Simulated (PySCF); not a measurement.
# BeClH₂NO, a complex of two parts: interaction energy

Aim: the interaction energy of `O=NCl` with `[BeH2]`.

Programs: PySCF 2.14.0. All values are calculated, for the isolated system unless a continuum is named. Atoms count from 0, parts from 1.

## Step 1: Starting point

6 atoms, charge 0, multiplicity 1; geometry: GFN2-xTB. Parts: 1 = atoms 0–2, `O=NCl`, charge 0; 2 = atoms 3–5, `[BeH2]`, charge 0.

## Step 2: Geometry optimisation at PBE0-D3(BJ)/def2-SVPD

What the job is given:

```
{"job": {"xc": "PBE0", "basis": "def2-SVPD", "d3": "d3bj", "grid": 2, "kind": "geom"}, "charge": 0, "multiplicity": 1, "parts": [{"atoms": "0-2", "charge": 0, "multiplicity": 1}, {"atoms": "3-5", "charge": 0, "multiplicity": 1}]}
O     -1.358050     0.503930     0.691370
N     -0.214894     0.699791     0.382244
Cl     0.540479    -0.657977    -0.414833
Be    -2.614137    -0.356346     0.786406
H     -2.697676    -1.034630     1.897100
H     -3.447732    -0.197471    -0.203251
```

Launch:

```
OMP_NUM_THREADS=1 python cluster_run.py task.json out
```

One launch serves the whole session: the jobs run in the order shown.

Output:

```text
step   0  E = -605.41730251  max force = 0.038051
step   1  E = -605.42396053  max force = 0.009386
step   2  E = -605.42464288  max force = 0.008346
step   3  E = -605.42591879  max force = 0.015883
step   4  E = -605.42669851  max force = 0.012562
step   5  E = -605.42724313  max force = 0.007247
step   6  E = -605.42746649  max force = 0.001862
step   7  E = -605.42759393  max force = 0.001804
step   8  E = -605.42766590  max force = 0.001270
step   9  E = -605.42771413  max force = 0.001354
step  10  E = -605.42785116  max force = 0.002636
step  11  E = -605.42790098  max force = 0.002561
step  12  E = -605.42799400  max force = 0.002162
step  13  E = -605.42805573  max force = 0.001943
step  14  E = -605.42823336  max force = 0.004298
step  15  E = -605.42846456  max force = 0.007510
step  16  E = -605.42865352  max force = 0.010573
step  17  E = -605.42931266  max force = 0.007806
step  18  E = -605.41801692  max force = 0.052362
step  19  E = -605.42881903  max force = 0.039359
step  20  E = -605.43083661  max force = 0.014384
step  21  E = -605.43155171  max force = 0.008449
step  22  E = -605.43236261  max force = 0.009657
step  23  E = -605.43324514  max force = 0.011109
step  24  E = -605.43326837  max force = 0.005164
step  25  E = -605.43352879  max force = 0.006438
step  26  E = -605.43348043  max force = 0.005634
step  27  E = -605.43374778  max force = 0.002701
step  28  E = -605.43392369  max force = 0.001832
step  29  E = -605.43399853  max force = 0.003579
step  30  E = -605.43445266  max force = 0.002806
step  31  E = -605.43527007  max force = 0.003991
step  32  E = -605.43505717  max force = 0.007246
step  33  E = -605.43530589  max force = 0.005394
step  34  E = -605.43588860  max force = 0.003919
step  35  E = -605.43645641  max force = 0.003987
step  36  E = -605.43725596  max force = 0.004869
step  37  E = -605.43858597  max force = 0.004892
step  38  E = -605.44054018  max force = 0.006518
step  39  E = -605.44251561  max force = 0.007102
step  40  E = -605.44315328  max force = 0.029995
step  41  E = -605.44517556  max force = 0.010358
step  42  E = -605.44617447  max force = 0.010253
step  43  E = -605.44700378  max force = 0.017850
step  44  E = -605.44741861  max force = 0.003950
step  45  E = -605.44788806  max force = 0.002546
optimisation not converged
```

Run time: 99 s. Hardware: 1 thread of AMD EPYC 9R14, shared host; peak memory 0.45 GiB.

Along the way: (not every step is listed)

```tsv
step	energy from step 0 (eV)	largest force component (eV/Å)
0	0.0000	1.9567
1	-0.1812	0.4826
2	-0.1997	0.4292
3	-0.2345	0.8167
4	-0.2557	0.6460
5	-0.2705	0.3727
6	-0.2766	0.0957
7	-0.2800	0.0928
8	-0.2820	0.0653
11	-0.2884	0.1317
14	-0.2974	0.2210
17	-0.3268	0.4014
20	-0.3683	0.7397
23	-0.4338	0.5712
26	-0.4402	0.2897
29	-0.4543	0.1840
32	-0.4831	0.3726
35	-0.5212	0.2050
38	-0.6323	0.3352
40	-0.7034	1.5424
41	-0.7585	0.5326
42	-0.7856	0.5272
43	-0.8082	0.9179
44	-0.8195	0.2031
45	-0.8323	0.1309
```

Close pairs (by a distance rule), those that changed most:

```tsv
bond	before (Å)	after (Å)	change (Å)
O0–Be3	1.525	3.070	+1.545
Cl2–Be3	3.389	2.023	-1.366
N1–Cl2	1.746	2.297	+0.551
O0–N1	1.200	1.102	-0.098
Be3–H4	1.304	1.385	+0.081
Be3–H5	1.304	1.358	+0.054
```

The end geometry stands in the next job.

The optimisation stopped before it met its thresholds, so this geometry is not quite a stationary point, and what follows inherits that.

```tsv
at the end point	value
point group (found at 0.08 Å tolerance)	Cs
rotational constants (GHz, main isotopes)	11.119, 4.086, 2.989
dipole moment (D)	5.18
```

Contacts at the end point (a selection, picked against the atoms' radii; other short pairs can be missing):

```tsv
atoms	distance (Å)	kind (by distance and angle)	angle (°)
Cl2···Be3	2.02	bonding distance	–
```

Against the parts relaxed at this level the binding energy is -14.19 kcal/mol, without counterpoise.

## Step 3: Coupled-cluster interaction energy: CCSD(T) and MP2

What the job is given:

```
{"job": {"kind": "intercc", "basis": "aug-cc-pVDZ", "basis_large": "aug-cc-pVTZ"}, "charge": 0, "multiplicity": 1, "parts": [{"atoms": "0-2", "charge": 0, "multiplicity": 1}, {"atoms": "3-5", "charge": 0, "multiplicity": 1}]}
O     -0.405422     0.724685     1.797211
N      0.260270     0.547367     0.936878
Cl    -0.891055    -0.429922    -0.794482
Be    -2.646166    -0.627469     0.191543
H     -2.427462    -0.077100     1.443811
H     -3.685959    -1.200206    -0.467807
```

Level: CCSD(T)/aug-cc-pVDZ and MP2/aug-cc-pVTZ counterpoise interaction energy, frozen core, gas phase.

Output:

```text
part 1, own basis, geometry of the cluster
final grid: 33952 points
cycle   1  E = -588.5818069635  dE =  3.227e-01  |g| = 8.090e-01  |ddm| = 2.713e+00
cycle   2  E = -588.6096182878  dE = -2.781e-02  |g| = 7.858e-01  |ddm| = 2.077e+00
cycle   3  E = -588.7570623655  dE = -1.474e-01  |g| = 6.818e-02  |ddm| = 1.035e+00
cycle   4  E = -588.7593972573  dE = -2.335e-03  |g| = 3.027e-02  |ddm| = 1.502e-01
cycle   5  E = -588.7599280513  dE = -5.308e-04  |g| = 1.737e-02  |ddm| = 6.069e-02
cycle   6  E = -588.7601759467  dE = -2.479e-04  |g| = 1.029e-02  |ddm| = 4.335e-02
cycle   7  E = -588.7603250974  dE = -1.492e-04  |g| = 4.237e-03  |ddm| = 4.867e-02
cycle   8  E = -588.7603464236  dE = -2.133e-05  |g| = 1.481e-03  |ddm| = 2.069e-02
cycle   9  E = -588.7603484194  dE = -1.996e-06  |g| = 3.623e-04  |ddm| = 6.588e-03
cycle  10  E = -588.7603485592  dE = -1.398e-07  |g| = 1.499e-04  |ddm| = 1.346e-03
cycle  11  E = -588.7603485787  dE = -1.947e-08  |g| = 5.980e-05  |ddm| = 4.807e-04
cycle  12  E = -588.7603485826  dE = -3.893e-09  |g| = 2.870e-05  |ddm| = 2.251e-04
cycle  13  E = -588.7603485833  dE = -6.952e-10  |g| = 6.270e-06  |ddm| = 1.256e-04
converged SCF energy = -588.7603485833

part 2, own basis, geometry of the cluster
final grid: 21776 points
cycle   1  E = -15.7367151666  dE = -1.944e-01  |g| = 1.580e-01  |ddm| = 2.634e+00
cycle   2  E = -15.7531357598  dE = -1.642e-02  |g| = 4.615e-02  |ddm| = 5.084e-01
cycle   3  E = -15.7550136289  dE = -1.878e-03  |g| = 6.075e-03  |ddm| = 2.109e-01
cycle   4  E = -15.7550568094  dE = -4.318e-05  |g| = 1.220e-03  |ddm| = 3.161e-02
cycle   5  E = -15.7550583219  dE = -1.512e-06  |g| = 1.375e-04  |ddm| = 6.538e-03
cycle   6  E = -15.7550583371  dE = -1.520e-08  |g| = 1.232e-05  |ddm| = 7.087e-04
cycle   7  E = -15.7550583372  dE = -1.181e-10  |g| = 1.423e-06  |ddm| = 1.005e-04
converged SCF energy = -15.7550583372

part 1, own basis, relaxed alone
final grid: 33952 points
cycle   1  E = -588.6083885136  dE =  3.770e-01  |g| = 8.053e-01  |ddm| = 2.805e+00
cycle   2  E = -588.6617300025  dE = -5.334e-02  |g| = 7.274e-01  |ddm| = 1.751e+00
cycle   3  E = -588.7675104111  dE = -1.058e-01  |g| = 6.705e-02  |ddm| = 8.087e-01
cycle   4  E = -588.7695936321  dE = -2.083e-03  |g| = 3.863e-02  |ddm| = 1.285e-01
cycle   5  E = -588.7704906253  dE = -8.970e-04  |g| = 2.132e-02  |ddm| = 8.243e-02
cycle   6  E = -588.7709678209  dE = -4.772e-04  |g| = 1.003e-02  |ddm| = 6.889e-02
cycle   7  E = -588.7711208728  dE = -1.531e-04  |g| = 3.550e-03  |ddm| = 5.629e-02
cycle   8  E = -588.7711301947  dE = -9.322e-06  |g| = 8.421e-04  |ddm| = 1.427e-02
cycle   9  E = -588.7711306368  dE = -4.422e-07  |g| = 2.784e-04  |ddm| = 2.476e-03
cycle  10  E = -588.7711306906  dE = -5.379e-08  |g| = 1.150e-04  |ddm| = 7.367e-04
cycle  11  E = -588.7711306997  dE = -9.079e-09  |g| = 3.343e-05  |ddm| = 3.463e-04
cycle  12  E = -588.7711307008  dE = -1.098e-09  |g| = 8.535e-06  |ddm| = 1.214e-04
cycle  13  E = -588.7711307009  dE = -7.549e-11  |g| = 2.029e-06  |ddm| = 3.724e-05
converged SCF energy = -588.7711307009

part 2, own basis, relaxed alone
final grid: 21776 points
cycle   1  E = -15.7556905453  dE = -1.967e-01  |g| = 1.535e-01  |ddm| = 2.683e+00
cycle   2  E = -15.7705763541  dE = -1.489e-02  |g| = 4.271e-02  |ddm| = 4.914e-01
cycle   3  E = -15.7719337050  dE = -1.357e-03  |g| = 2.797e-03  |ddm| = 1.944e-01
cycle   4  E = -15.7719399451  dE = -6.240e-06  |g| = 2.453e-04  |ddm| = 1.596e-02
cycle   5  E = -15.7719399864  dE = -4.128e-08  |g| = 2.421e-05  |ddm| = 2.082e-03
cycle   6  E = -15.7719399868  dE = -4.643e-10  |g| = 2.891e-06  |ddm| = 2.057e-04
converged SCF energy = -15.7719399868

cluster
final grid: 6080 points
cycle   1  E = -604.5387998265  dE = -5.024e-02  |g| = 1.130e-01  |ddm| = 1.542e+00
cycle   2  E = -604.5459969530  dE = -7.197e-03  |g| = 4.530e-02  |ddm| = 3.719e-01
cycle   3  E = -604.5475654469  dE = -1.568e-03  |g| = 2.908e-02  |ddm| = 1.328e-01
cycle   4  E = -604.5481797726  dE = -6.143e-04  |g| = 1.284e-02  |ddm| = 1.006e-01
cycle   5  E = -604.5483004115  dE = -1.206e-04  |g| = 6.366e-03  |ddm| = 3.955e-02
cycle   6  E = -604.5483424282  dE = -4.202e-05  |g| = 3.151e-03  |ddm| = 2.443e-02
cycle   7  E = -604.5483534174  dE = -1.099e-05  |g| = 1.261e-03  |ddm| = 1.363e-02
cycle   8  E = -604.5483557567  dE = -2.339e-06  |g| = 3.703e-04  |ddm| = 6.651e-03
cycle   9  E = -604.5483559075  dE = -1.508e-07  |g| = 1.518e-04  |ddm| = 1.424e-03
cycle  10  E = -604.5483559283  dE = -2.079e-08  |g| = 5.497e-05  |ddm| = 4.897e-04
cycle  11  E = -604.5483559314  dE = -3.102e-09  |g| = 1.769e-05  |ddm| = 2.021e-04
cycle  12  E = -604.5483559317  dE = -3.066e-10  |g| = 6.748e-06  |ddm| = 6.995e-05
converged SCF energy = -604.5483559317

part 1 in the basis of the cluster
final grid: 6080 points
cycle   1  E = -588.7605941491  dE = -2.460e-04  |g| = 3.111e-03  |ddm| = 4.837e-01
cycle   2  E = -588.7605970045  dE = -2.855e-06  |g| = 3.974e-04  |ddm| = 5.606e-02
cycle   3  E = -588.7605970685  dE = -6.400e-08  |g| = 6.089e-05  |ddm| = 9.433e-03
cycle   4  E = -588.7605970696  dE = -1.089e-09  |g| = 4.358e-05  |ddm| = 6.496e-04
cycle   5  E = -588.7605970701  dE = -4.857e-10  |g| = 1.054e-05  |ddm| = 1.778e-04
converged SCF energy = -588.7605970701

part 2 in the basis of the cluster
final grid: 6080 points
cycle   1  E = -15.7551307784  dE = -8.741e-05  |g| = 1.905e-03  |ddm| = 2.813e-01
cycle   2  E = -15.7551320408  dE = -1.262e-06  |g| = 2.614e-04  |ddm| = 3.637e-02
cycle   3  E = -15.7551320764  dE = -3.561e-08  |g| = 2.381e-05  |ddm| = 6.662e-03
cycle   4  E = -15.7551320769  dE = -4.534e-10  |g| = 3.387e-06  |ddm| = 5.957e-04
converged SCF energy = -15.7551320769

Interaction energy (kcal/mol)
  counterpoise      -29.434
  uncorrected       -31.661
  dispersion part     0.000
  deformation        15.521
  binding           -13.913

Decomposition of the uncorrected value (kcal/mol)
  electrostatic     -47.236
  Pauli              64.073
  orbital           -37.522
  dispersion          0.000
  correlation       -10.976

Charge of each part in the cluster: 0.084 -0.084
part 1 in the basis of the cluster: E(HF) = -588.719616713  E2 = -0.533708124  E(CCSD corr) = -0.537539885  (T) = -0.027809937
part 2 in the basis of the cluster: E(HF) = -15.751789214  E2 = -0.055894454  E(CCSD corr) = -0.073350422  (T) = -0.000592010
cluster: E(HF) = -604.502211532  E2 = -0.601117212  E(CCSD corr) = -0.618175580  (T) = -0.027911457

Counterpoise interaction energy (kcal/mol)
  hf_small                 -19.331
  mp2_small                -26.556
  ccsd_small               -23.902
  ccsdt_small              -23.595
  hf_large                 -20.474
  mp2_large                -29.434
  scs_mp2_large            -26.407
  mp2_limit                -30.165
  ccsdt_less_mp2             2.962
  ccsdt_limit_estimate     -27.203
  bsse_mp2_large             2.227
```

It took 80 s on 1 thread of AMD EPYC 9R14, shared host; peak memory 1.2 GiB.

Contacts at this geometry (a selection, picked against the atoms' radii; other short pairs can be missing):

```tsv
atoms	distance (Å)	kind (by distance and angle)	angle (°)
Cl2···Be3	2.02	bonding distance	–
```

Differences are taken before rounding.

```tsv
method	interaction energy (kcal/mol)	from CCSD(T), limit estimate (kcal/mol)
HF/aug-cc-pVDZ	-19.33	+7.87
MP2/aug-cc-pVDZ	-26.56	+0.65
CCSD/aug-cc-pVDZ	-23.90	+3.30
CCSD(T)/aug-cc-pVDZ	-23.59	+3.61
HF/aug-cc-pVTZ	-20.47	+6.73
MP2/aug-cc-pVTZ	-29.43	-2.23
SCS-MP2/aug-cc-pVTZ	-26.41	+0.80
MP2, extrapolated	-30.16	-2.96
CCSD(T), limit estimate	-27.20	0
```

These energies keep the parts at their geometry in the cluster; deforming them to it costs 15.52 kcal/mol (MP2).

In this run the core of Be (1s) is correlated, in a basis without core functions; only the other cores are frozen.

## Step 4: Outcome

| quantity | value |
| --- | --- |
| point group | Cs |
| rotational constants (main isotopes) | 11.12, 4.09, 2.99 GHz |
| interaction energy, CCSD(T) limit estimate | -27.20 kcal/mol |
| MP2/aug-cc-pVTZ | -29.43 kcal/mol |
| T1 diagnostic | 0.0201 |

**Reading.** The optimisation took 45 steps and gained 0.832 eV; among the close pairs (by a distance rule), O0–Be3 changed most, from 1.525 to 3.070 Å. No frequency check was run at this level, so the end point may be a saddle. At this geometry a test (T1, the size of the triples or of CCSD(T) less MP2, charge moved between the parts) flags the run, so its CCSD(T) estimate is not taken as a benchmark. The interaction energy leaves out the deformation of the parts, 15.52 kcal/mol at MP2. So large a deformation means that a part is far from its own minimum, so a sum across the two methods would be rough. The estimate adds CCSD(T) less MP2 in the small basis (+2.96 kcal/mol) to extrapolated MP2. Hartree-Fock gives -20.47 against -27.20 kcal/mol. T1 is over 0.02, so one reference may not be enough.
